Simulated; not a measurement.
## ZrB under changes of volume

One of the cells (12.568 Å³/atom); the others are scaled copies at fixed shape and fractional positions:

```xyz
2
Lattice="0.0000 2.3250 2.3250 2.3250 0.0000 2.3250 2.3250 2.3250 0.0000" Properties=species:S:1:pos:R:3 pbc="T T T"
Zr    0.0000    0.0000    0.0000
B     2.3250    2.3250    2.3250
```

```yaml
Program: an electronic-structure code
Functional: r2SCAN
Potentials_or_basis: JTH PAW
Cutoff: "990 eV (not typed: the program's choice for these potentials)"
k_mesh: 10 × 10 × 10
Occupations: gaussian, width 0.025 eV
Spin: collinear spin, ferromagnetic start
Starting_moments: "[0.5, 0.0] μB"
```

| volume (Å³/atom) | energy over the lowest point (meV/atom) | pressure (GPa) |
| --- | --- | --- |
| 11.814 | 349.43 | 56.1 |
| 12.065 | 267.00 | 49.0 |
| 12.317 | 195.40 | 42.4 |
| 12.568 | ? | ? |
| 12.819 | 81.00 | 30.8 |
| 13.071 | 36.63 | 25.7 |
| 13.322 | 0.00 | 21.0 |

Problem. What does the run at 12.568 Å³/atom give?

Solution. Energy over the lowest point 133.72 meV/atom; pressure 36.4 GPa.

Worked out: A Birch-Murnaghan fit of order 3 (a polynomial in V^(-2/3)) to the other rows has no minimum within the range. It gives 133.65 meV/atom at 12.568 Å³/atom, against the run's 133.72, and -dE/dV = 36.4 GPa, against 36.4.

Energies are extrapolated to zero smearing.

Caveats: the magnetic or orbital state may not be the lowest; the starting moments weren't kept (some runs).

Timing: 7 timed runs behind this (r2SCAN single point; inputs of 2 atoms) took 12 to 15 s of wall time each (median 13 s), on one thread of Intel Xeon Platinum 8375C (Ice Lake). Launch command: `dft run input.yaml --threads 1 --pin off --max-ram 2560MiB --backend cpu --events-out ev --progress --plain --runs-dir out`. The hosts were shared, so the times are rough. The program was a development build.
